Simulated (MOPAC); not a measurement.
**BAsPH7 (SMILES P[BH2-][AsH3+]), step by step**

We compute a structure relaxation (singlet BAsPH7, PM3), then the harmonic vibrations (singlet BAsPH7, PM3), then the charge distribution (singlet BAsPH7, PM3), then the energy (triplet BAsPH7, PM3), then a geometry optimisation (triplet BAsPH7, PM3) of AsBH7P. 

The results are computed with MOPAC 23.2.5.

3 further runs of the same task are left out: 3 set aside as unsound or not needed.

**1. The system as given**

BAsPH7 has 10 atoms, charge 0, and is taken as a singlet. As SMILES, `P[BH2-][AsH3+]`. All atoms were displaced at random from a relaxed shape. The run starts from this shape.

Bond lengths: P1–B2 2.031 Å, B2–As3 1.969 Å, P1–H4 1.503 Å, P1–H5 1.337 Å, B2–H6 1.314 Å, B2–H7 1.205 Å, As3–H8 1.385 Å, As3–H9 1.608 Å, As3–H10 1.578 Å. Some angles: P1–B2–As3 95.1°, P1–B2–H6 108.5°, P1–B2–H7 116.0°, As3–B2–H6 115.2°, As3–B2–H7 112.7°, B2–P1–H4 98.4°, B2–P1–H5 105.4°, B2–As3–H8 117.8°, B2–As3–H9 116.8°, B2–As3–H10 132.5°.

**2. A geometry optimisation at PM3 (COSMO acetonitrile) (run 1)**

Input file job.mop:

```
PM3 EF CYCLES=300 EPS=35.7 GNORM=0.5 AUX(PRECISION=6) T=10M THREADS=1
PM3 optimise
P[BH2-][AsH3+]
P     0.000000  0    0.000000  0    0.000000  0   0   0   0
B     2.031302  1    0.000000  0    0.000000  0   1   0   0
As    1.969245  1   95.078310  1    0.000000  0   2   1   0
H     1.502649  1   98.431160  1  -88.389740  1   1   2   3
H     1.336879  1   94.981110  1  106.417260  1   1   4   2
H     1.313939  1  115.224600  1 -113.203600  1   2   3   1
H     1.205107  1  108.898870  1 -127.089850  1   2   6   1
H     1.385322  1  117.777180  1  164.268830  1   3   2   7
H     1.607992  1   92.212700  1  121.990040  1   3   8   2
H     1.577626  1   95.698400  1   92.982880  1   3   8   9
```

Launch:

```console
$ mopac job.mop
```

job.out:

```text
MOPAC v23.2.5
PM3 CALCULATION RESULTS
[...]
 *  GNORM      - EXIT WHEN GRADIENT NORM DROPS BELOW 0.500
[...]
           Empirical Formula: H7 P B As  =    10 atoms
      MOLECULAR POINT GROUP   :   C1
[...]
 CYCLE:     1 TIME:   0.008 TIME LEFT: 10.00M  GRAD.:   128.106 HEAT:  29.37090
[...]
 CYCLE:    12 TIME:   0.031 TIME LEFT: 10.00M  GRAD.:     2.255 HEAT: -3.939578
[...]
     SCF FIELD WAS ACHIEVED
[...]
          FINAL HEAT OF FORMATION =         -3.93958 KCAL/MOL =     -16.48320 KJ/MOL
          VAN DER WAALS AREA      =        115.16 SQUARE ANGSTROMS
          DIELECTRIC ENERGY       =         -0.61129 EV
          COSMO AREA              =        115.16 SQUARE ANGSTROMS
          COSMO VOLUME            =        100.82 CUBIC ANGSTROMS
          GRADIENT NORM           =          2.25498          =       0.71309 PER ATOM
          IONIZATION POTENTIAL    =          7.998705 EV
          HOMO LUMO ENERGIES (EV) =         -7.999  0.268
          NO. OF FILLED LEVELS    =         10
          MOLECULAR WEIGHT        =        123.7607         POINT GROUP:  C1
[...]
                             CARTESIAN COORDINATES
   1    P        0.000000000     0.000000000     0.000000000
   2    B        1.858852984     0.000000000     0.000000000
   3   As        2.526449576     1.708451836     0.000000000
   4    H       -0.399197350    -0.251423438     1.260526058
   5    H       -0.355183638    -1.164941521    -0.569246618
   6    H        2.310494212    -0.556416253     0.891172467
   7    H        2.231200601    -0.521092556    -0.950265319
   8    H        1.941704403     2.626819341     0.985042524
   9    H        2.380897105     2.450073193    -1.258177701
  10    H        3.965719437     1.785688663     0.269053391
           Empirical Formula: H7 P B As  =    10 atoms
[...]
              NET ATOMIC CHARGES AND DIPOLE CONTRIBUTIONS
  ATOM NO.   TYPE          CHARGE      No. of ELECS.   s-Pop       p-Pop
    1          P           0.138176        4.8618     1.61092     3.25090
    2          B          -0.878249        3.8782     0.84256     3.03569
    3         As           1.544807        3.4552     1.15848     2.29671
    4          H          -0.103586        1.1036     1.10359
    5          H          -0.090655        1.0907     1.09065
    6          H           0.018141        0.9819     0.98186
    7          H           0.031238        0.9688     0.96876
    8          H          -0.226990        1.2270     1.22699
    9          H          -0.224689        1.2247     1.22469
   10          H          -0.208193        1.2082     1.20819
 DIPOLE           X         Y         Z       TOTAL
 POINT-CHG.     3.142     5.889    -0.429     6.688
 HYBRID         0.970    -1.652     0.988     2.155
 SUM            4.112     4.237     0.559     5.930
[...]
 * JOB ENDED NORMALLY *
[...]
```

Wall time 0.18 s (1 thread of Arm Neoverse N1, shared host).

Step by step:

```tsv
step	energy from the first frame kept (eV)
0	0.0000
1	-0.6902
2	-1.2065
3	-1.3083
4	-1.3459
5	-1.4104
6	-1.4244
7	-1.4318
8	-1.4386
9	-1.4430
10	-1.4444
11	-1.4445
```

After the run. Bond lengths: P1–B2 1.859 Å, B2–As3 1.834 Å, P1–H4 1.346 Å, P1–H5 1.344 Å, B2–H6 1.144 Å, B2–H7 1.146 Å, As3–H8 1.468 Å, As3–H9 1.468 Å, As3–H10 1.466 Å. Some angles: P1–B2–As3 111.3°, P1–B2–H6 113.3°, P1–B2–H7 109.0°, As3–B2–H6 108.0°, As3–B2–H7 107.8°, B2–P1–H4 107.3°, B2–P1–H5 105.3°, B2–As3–H8 116.0°, B2–As3–H9 115.8°, B2–As3–H10 114.0°.

**3. The harmonic vibrations at PM3 (COSMO acetonitrile) (run 2)**

Input file input.mop:

```
FORCE EPS=35.7 THERMO LET PM3 AUX(PRECISION=6) THREADS=1
AsBH7P
P[BH2-][AsH3+]
P      0.000000 +1     0.000000 +1     0.000000 +1
B      1.858853 +1     0.000000 +1     0.000000 +1
As     2.526450 +1     1.708452 +1     0.000000 +1
H     -0.399197 +1    -0.251423 +1     1.260526 +1
H     -0.355184 +1    -1.164942 +1    -0.569247 +1
H      2.310494 +1    -0.556416 +1     0.891172 +1
H      2.231201 +1    -0.521093 +1    -0.950265 +1
H      1.941704 +1     2.626819 +1     0.985043 +1
H      2.380897 +1     2.450073 +1    -1.258178 +1
H      3.965719 +1     1.785689 +1     0.269053 +1
```

Launch:

```console
$ mopac input.mop
```

input.out:

```text
MOPAC v23.2.5
PM3 CALCULATION RESULTS
[...]
           Empirical Formula: H7 P B As  =    10 atoms
      MOLECULAR POINT GROUP   :   C1
[...]
 DIPOLE           X         Y         Z       TOTAL
 POINT-CHG.     3.143     5.889    -0.429     6.689
 HYBRID         0.969    -1.652     0.988     2.155
 SUM            4.112     4.237     0.559     5.931
          GRADIENT NORM =   3.97978
                              **** WARNING ****
[...]
           GRADIENT NORM SHOULD BE LESS THAN ABOUT 1.0 FOR THERMO
[...]
         ENERGY IS NOT MEANINGFULL. ZERO POINT ENERGY PRINTED
[...]
 FREQUENCY          -272.13         P  1 -- H  5         +21.5% (-88.1%)      0.1%
[...]
 FREQUENCY          -204.83         P  1 -- H  4         +32.2% (-99.9%)      1.5%
[...]
 FREQUENCY          2152.18         As 3 -- H  9         +66.8% ( 81.5%)     99.8%
[...]
 FREQUENCY          2155.38         As 3 -- H 10         +91.7% ( 95.6%)    100.0%
[...]
 FREQUENCY          2649.28         B  2 -- H  7         +56.2% ( 77.4%)     97.9%
[...]
 FREQUENCY          2690.36         B  2 -- H  6         +57.4% ( 75.0%)     97.2%
[...]
   TEMP. (K)   PARTITION FUNCTION   H.O.F.    ENTHALPY  HEAT CAPACITY ENTROPY
                                   KCAL/MOL   CAL/MOLE    CAL/K/MOL  CAL/K/MOL
 298.00  VIB.     0.2887D+02                  2366.2305    16.8886    14.6228
         ROT.     0.9242D+05                   888.2803     2.9808    25.7026
         INT.     0.2668D+07                  3254.5108    19.8694    40.3254
         TRA.     0.1331D+28                  1480.4672     4.9680    40.3512
         TOT.                       -3.940    4734.9780    24.8375    80.6766
 200.00  VIB.     0.8030D+01                  1004.6323    10.8118     9.1630
         ROT.     0.5081D+05                   596.1613     2.9808    24.5140
[...]
           FORCE CONSTANT IN CARTESIAN COORDINATES (Millidynes/A)
    ATOM   CHEMICAL       X               Y               Z
   NUMBER   SYMBOL  FORCE CONSTANT  FORCE CONSTANT  FORCE CONSTANT
      1       P        2.478859        1.880538        1.926124
      2       B        3.639846        3.753990        5.424547
      3      As        3.804817        4.088595        3.926668
      4       H        0.451155        0.083672        1.288696
      5       H        0.425841        0.984262        0.451171
      6       H        0.949628        1.308393        2.522433
      7       H        0.791297        1.205319        2.788449
      8       H        0.671279        1.244965        1.370261
      9       H        0.317595        0.937111        2.071362
     10       H        2.634078        0.271020        0.368850
[...]
 * JOB ENDED NORMALLY *
[...]
```

Run time: 0.42 s. Hardware: 1 thread of Arm Neoverse N1, shared host.

**4. Energy and one-electron properties at PM3 (COSMO acetonitrile) (run 3)**

Input file asbh7p.mop:

```
PM3 ESP VECTORS MULLIK CHARGE=0 EPS=35.7 1SCF AUX(PRECISION=9) THREADS=1
AsBH7P charge 0

P 0.000000 1 0.000000 1 0.000000 1
B 1.858853 1 0.000000 1 0.000000 1
As 2.526450 1 1.708452 1 0.000000 1
H -0.399197 1 -0.251423 1 1.260526 1
H -0.355184 1 -1.164942 1 -0.569247 1
H 2.310494 1 -0.556416 1 0.891172 1
H 2.231201 1 -0.521093 1 -0.950265 1
H 1.941704 1 2.626819 1 0.985043 1
H 2.380897 1 2.450073 1 -1.258178 1
H 3.965719 1 1.785689 1 0.269053 1
```

Launch:

```console
$ mopac asbh7p.mop
```

asbh7p.out:

```text
MOPAC v23.2.5
PM3 CALCULATION RESULTS
[...]
           Empirical Formula: H7 P B As  =    10 atoms
      MOLECULAR POINT GROUP   :   C1
[...]
     SCF FIELD WAS ACHIEVED
[...]
          FINAL HEAT OF FORMATION =         -3.93961 KCAL/MOL =     -16.48331 KJ/MOL
          VAN DER WAALS AREA      =        115.16 SQUARE ANGSTROMS
          DIELECTRIC ENERGY       =         -0.61137 EV
          COSMO AREA              =        115.16 SQUARE ANGSTROMS
          COSMO VOLUME            =        100.82 CUBIC ANGSTROMS
          IONIZATION POTENTIAL    =          7.998800 EV
          HOMO LUMO ENERGIES (EV) =         -7.999  0.268
          NO. OF FILLED LEVELS    =         10
          MOLECULAR WEIGHT        =        123.7607         POINT GROUP:  C1
[...]
                             CARTESIAN COORDINATES
   1    P        0.000000000     0.000000000     0.000000000
   2    B        1.858853000     0.000000000     0.000000000
   3   As        2.526450000     1.708452000     0.000000000
   4    H       -0.399197000    -0.251423000     1.260526000
   5    H       -0.355184000    -1.164942000    -0.569247000
   6    H        2.310494000    -0.556416000     0.891172000
   7    H        2.231201000    -0.521093000    -0.950265000
   8    H        1.941704000     2.626819000     0.985043000
   9    H        2.380897000     2.450073000    -1.258178000
  10    H        3.965719000     1.785689000     0.269053000
           Empirical Formula: H7 P B As  =    10 atoms
[...]
              NET ATOMIC CHARGES AND DIPOLE CONTRIBUTIONS
  ATOM NO.   TYPE          CHARGE      No. of ELECS.   s-Pop       p-Pop
    1          P           0.138113        4.8619     1.61093     3.25096
    2          B          -0.878171        3.8782     0.84257     3.03560
    3         As           1.544714        3.4553     1.15851     2.29678
    4          H          -0.103572        1.1036     1.10357
    5          H          -0.090656        1.0907     1.09066
    6          H           0.018123        0.9819     0.98188
    7          H           0.031225        0.9688     0.96878
    8          H          -0.226965        1.2270     1.22696
    9          H          -0.224664        1.2247     1.22466
   10          H          -0.208146        1.2081     1.20815
 DIPOLE           X         Y         Z       TOTAL
 POINT-CHG.     3.143     5.889    -0.429     6.689
 HYBRID         0.969    -1.651     0.988     2.155
 SUM            4.112     4.238     0.559     5.931
[...]
 *     Error and normal termination messages reported in this calculation     *
 *                                                                            *
[...]
 * JOB ENDED NORMALLY                                                         *
[...]
```

Run time: 0.04 s. Hardware: 1 thread of Arm Neoverse N1, shared host.

Atomic charges (e):

```tsv
atom	program's own	Mulliken
P1	+0.138	+0.104
B2	-0.878	-0.846
As3	+1.545	+1.829
H4	-0.104	-0.119
H5	-0.091	-0.102
H6	+0.018	+0.017
H7	+0.031	+0.030
H8	-0.227	-0.314
H9	-0.225	-0.310
H10	-0.208	-0.289
```

**5. The triplet: the energy at PM3 (COSMO acetonitrile) (run 4)**

Input file job.mop:

```
PM3 UHF DISP 1SCF EPS=35.7 TRIPLET AUX(PRECISION=6) THREADS=1
AsBH7P, PM3

P      0.000000 +1     0.000000 +1     0.000000 +1
B      1.858853 +1     0.000000 +1     0.000000 +1
As     2.526450 +1     1.708452 +1     0.000000 +1
H     -0.399197 +1    -0.251423 +1     1.260526 +1
H     -0.355184 +1    -1.164942 +1    -0.569247 +1
H      2.310494 +1    -0.556416 +1     0.891172 +1
H      2.231201 +1    -0.521093 +1    -0.950265 +1
H      1.941704 +1     2.626819 +1     0.985043 +1
H      2.380897 +1     2.450073 +1    -1.258178 +1
H      3.965719 +1     1.785689 +1     0.269053 +1
```

Launch:

```console
$ mopac job.mop
```

job.out:

```text
MOPAC v23.2.5
PM3 CALCULATION RESULTS
[...]
           Empirical Formula: H7 P B As  =    10 atoms
      MOLECULAR POINT GROUP   :   C1
[...]
     SCF FIELD WAS ACHIEVED
[...]
                              SUM =         36.02280 KCAL/MOL = FINAL HEAT OF FORMATION
          VAN DER WAALS AREA      =        115.16 SQUARE ANGSTROMS
          TOTAL ENERGY            =       -448.67792 EV
          ELECTRONIC ENERGY       =       -412.32735 EV
          CORE-CORE REPULSION     =        -36.35056 EV
          DIELECTRIC ENERGY       =         -0.79884 EV
          COSMO AREA              =        115.16 SQUARE ANGSTROMS
          COSMO VOLUME            =        100.82 CUBIC ANGSTROMS
          IONIZATION POTENTIAL    =          5.916571 EV
          ALPHA SOMO LUMO (EV)    =         -5.917  1.630
          BETA  SOMO LUMO (EV)    =         -9.739 -1.106
[...]
                             CARTESIAN COORDINATES
   1    P        0.000000000     0.000000000     0.000000000
   2    B        1.858853000     0.000000000     0.000000000
   3   As        2.526450000     1.708452000     0.000000000
   4    H       -0.399197000    -0.251423000     1.260526000
   5    H       -0.355184000    -1.164942000    -0.569247000
   6    H        2.310494000    -0.556416000     0.891172000
   7    H        2.231201000    -0.521093000    -0.950265000
   8    H        1.941704000     2.626819000     0.985043000
   9    H        2.380897000     2.450073000    -1.258178000
  10    H        3.965719000     1.785689000     0.269053000
           Empirical Formula: H7 P B As  =    10 atoms
[...]
              NET ATOMIC CHARGES AND DIPOLE CONTRIBUTIONS
  ATOM NO.   TYPE          CHARGE      No. of ELECS.   s-Pop       p-Pop
    1          P           1.339364        3.6606     1.42730     2.23333
    2          B          -0.996307        3.9963     0.83115     3.16515
    3         As           0.871012        4.1290     1.57840     2.55058
    4          H          -0.221095        1.2211     1.22109
    5          H          -0.223739        1.2237     1.22374
    6          H           0.036982        0.9630     0.96302
    7          H           0.020802        0.9792     0.97920
    8          H          -0.275736        1.2757     1.27574
    9          H          -0.277628        1.2776     1.27763
   10          H          -0.273655        1.2737     1.27365
 DIPOLE           X         Y         Z       TOTAL
 POINT-CHG.    -7.846    -0.578    -0.644     7.893
 HYBRID         0.154    -1.401     0.479     1.489
 SUM           -7.692    -1.979    -0.165     7.945
[...]
                    (S**2)  =    2.021424
[...]
 * JOB ENDED NORMALLY *
[...]
```

Run time: 0.04 s. Hardware: 1 thread of Arm Neoverse N1, shared host.

**6. The triplet: a structure relaxation at PM3 (COSMO acetonitrile) (run 5)**

Input file calc.mop:

```
EF TRIPLET EPS=35.7 GNORM=0.5 UHF CYCLES=200 PM3 AUX(PRECISION=9) THREADS=1
job AsBH7P

P 0.000000 1 0.000000 1 0.000000 1
B 1.858853 1 0.000000 1 0.000000 1
As 2.526450 1 1.708452 1 0.000000 1
H -0.399197 1 -0.251423 1 1.260526 1
H -0.355184 1 -1.164942 1 -0.569247 1
H 2.310494 1 -0.556416 1 0.891172 1
H 2.231201 1 -0.521093 1 -0.950265 1
H 1.941704 1 2.626819 1 0.985043 1
H 2.380897 1 2.450073 1 -1.258178 1
H 3.965719 1 1.785689 1 0.269053 1
```

Launch:

```console
$ mopac calc.mop
```

calc.out:

```text
MOPAC v23.2.5
PM3 CALCULATION RESULTS
[...]
 *  GNORM      - EXIT WHEN GRADIENT NORM DROPS BELOW 0.500
[...]
           Empirical Formula: H7 P B As  =    10 atoms
      MOLECULAR POINT GROUP   :   C1
[...]
 CYCLE:     1 TIME:   0.008 TIME LEFT:  2.00D  GRAD.:   118.888 HEAT:  36.02492
[...]
 CYCLE:    26 TIME:   0.055 TIME LEFT:  2.00D  GRAD.:     1.227 HEAT:  14.66531
[...]
     SCF FIELD WAS ACHIEVED
[...]
          FINAL HEAT OF FORMATION =         14.66425 KCAL/MOL =      61.35521 KJ/MOL
          VAN DER WAALS AREA      =        115.94 SQUARE ANGSTROMS
          DIELECTRIC ENERGY       =         -0.69424 EV
          COSMO AREA              =        115.94 SQUARE ANGSTROMS
          COSMO VOLUME            =        100.95 CUBIC ANGSTROMS
          GRADIENT NORM           =          1.33290          =       0.42150 PER ATOM
          IONIZATION POTENTIAL    =          6.167895 EV
          ALPHA SOMO LUMO (EV)    =         -6.168  1.499
          BETA  SOMO LUMO (EV)    =        -10.102  0.029
          NO. OF ALPHA ELECTRONS  =         11
          NO. OF BETA  ELECTRONS  =          9
          MOLECULAR WEIGHT        =        123.7607         POINT GROUP:  C1
[...]
                             CARTESIAN COORDINATES
   1    P        0.054152472    -0.175702549     0.038307783
   2    B        1.740232221     0.028160531    -0.027474347
   3   As        2.586883130     1.794079347     0.004250532
   4    H       -0.584272205    -0.008162981     1.101898150
   5    H       -0.479856880    -1.148862545    -0.539323117
   6    H        2.210065966    -0.529084241     0.865072475
   7    H        2.154252633    -0.473530180    -0.974369243
   8    H        1.913052822     2.654838790     1.076520693
   9    H        2.341391777     2.461127229    -1.353757889
  10    H        4.088240801     1.555916676     0.293031714
           Empirical Formula: H7 P B As  =    10 atoms
[...]
              NET ATOMIC CHARGES AND DIPOLE CONTRIBUTIONS
  ATOM NO.   TYPE          CHARGE      No. of ELECS.   s-Pop       p-Pop
    1          P           1.364268        3.6357     1.29802     2.33771
    2          B          -0.998504        3.9985     0.82475     3.17376
    3         As           0.773170        4.2268     1.59715     2.62968
    4          H          -0.226686        1.2267     1.22669
    5          H          -0.221001        1.2210     1.22100
    6          H           0.046305        0.9537     0.95370
    7          H           0.038888        0.9611     0.96111
    8          H          -0.248744        1.2487     1.24874
    9          H          -0.252483        1.2525     1.25248
   10          H          -0.275213        1.2752     1.27521
 DIPOLE           X         Y         Z       TOTAL
 POINT-CHG.    -6.874    -1.815    -0.250     7.114
 HYBRID        -0.263    -1.324     0.574     1.467
 SUM           -7.138    -3.139     0.324     7.804
[...]
                    (S**2)  =    2.037734
[...]
 * JOB ENDED NORMALLY *
[...]
```

It took 0.38 s on 1 thread of Arm Neoverse N1, shared host.

The path in brief:

```tsv
step	energy from the first frame kept (eV)	largest force (eV/Å)
0	0.0000	3.7246
2	-0.6819	1.6316
4	-0.8478	0.9191
6	-0.8943	0.3623
8	-0.9124	0.1356
10	-0.9168	0.0797
12	-0.9183	0.0711
14	-0.9196	0.0429
16	-0.9196	0.0437
18	-0.9204	0.0427
20	-0.9221	0.0643
22	-0.9253	0.0450
24	-0.9263	0.0298
25	-0.9262	0.0285
```

After the run. Bond lengths: P1–B2 1.700 Å, B2–As3 1.959 Å, P1–H4 1.252 Å, P1–H5 1.251 Å, B2–H6 1.152 Å, B2–H7 1.149 Å, As3–H8 1.531 Å, As3–H9 1.533 Å, As3–H10 1.547 Å. Some angles: P1–B2–As3 122.4°, P1–B2–H6 108.5°, P1–B2–H7 109.7°, As3–B2–H6 104.3°, As3–B2–H7 104.6°, B2–P1–H4 121.5°, B2–P1–H5 119.9°, B2–As3–H8 109.1°, B2–As3–H9 108.0°, B2–As3–H10 106.5°.

**7. Outcome**

```
                                        quantity                  value
                       run 1, PM3: dipole moment                 5.93 D
                         run 1, PM3: HOMO energy               -8.00 eV
                         run 1, PM3: LUMO energy                0.27 eV
                       run 1, PM3: HOMO–LUMO gap                8.27 eV
                   run 1, PM3: heat of formation          -3.9 kcal/mol
          run 2, PM3: lowest harmonic wavenumber  272i cm⁻¹ (imaginary)
         run 2, PM3: highest harmonic wavenumber              2690 cm⁻¹
                    triplet, run 4: total energy           -16.48861 Eh
                   triplet, run 4: dipole moment                 7.94 D
      triplet, run 4: HOMO energy (over α and β)               -5.92 eV
      triplet, run 4: LUMO energy (over α and β)               -1.11 eV
               triplet, run 4: heat of formation          36.0 kcal/mol
                            triplet, run 4: ⟨S²⟩                  2.021
                   triplet, run 5: dipole moment                 7.80 D
      triplet, run 5: HOMO energy (over α and β)               -6.17 eV
      triplet, run 5: LUMO energy (over α and β)                0.03 eV
               triplet, run 5: heat of formation          14.7 kcal/mol
                            triplet, run 5: ⟨S²⟩                  2.038
vertical energy of the triplet above the singlet               1.733 eV
```

**Reading.** At this shape the triplet lies 1.73 eV (167 kJ/mol) above the singlet. The optimisation (run 1, PM3) stopped short of its gradient threshold. The optimisation (run 1, PM3) took 11 steps and changed the energy by -1.444 eV. 2 modes are imaginary (lowest 272i cm⁻¹); the shape wasn't relaxed at this level, so this says little about stability. The vibrations (run 2, PM3) are taken at a shape not relaxed at this level, so they aren't the harmonic values of a minimum. Mulliken charges (run 3, PM3) run from -0.85 on B2 to +1.83 on As3.
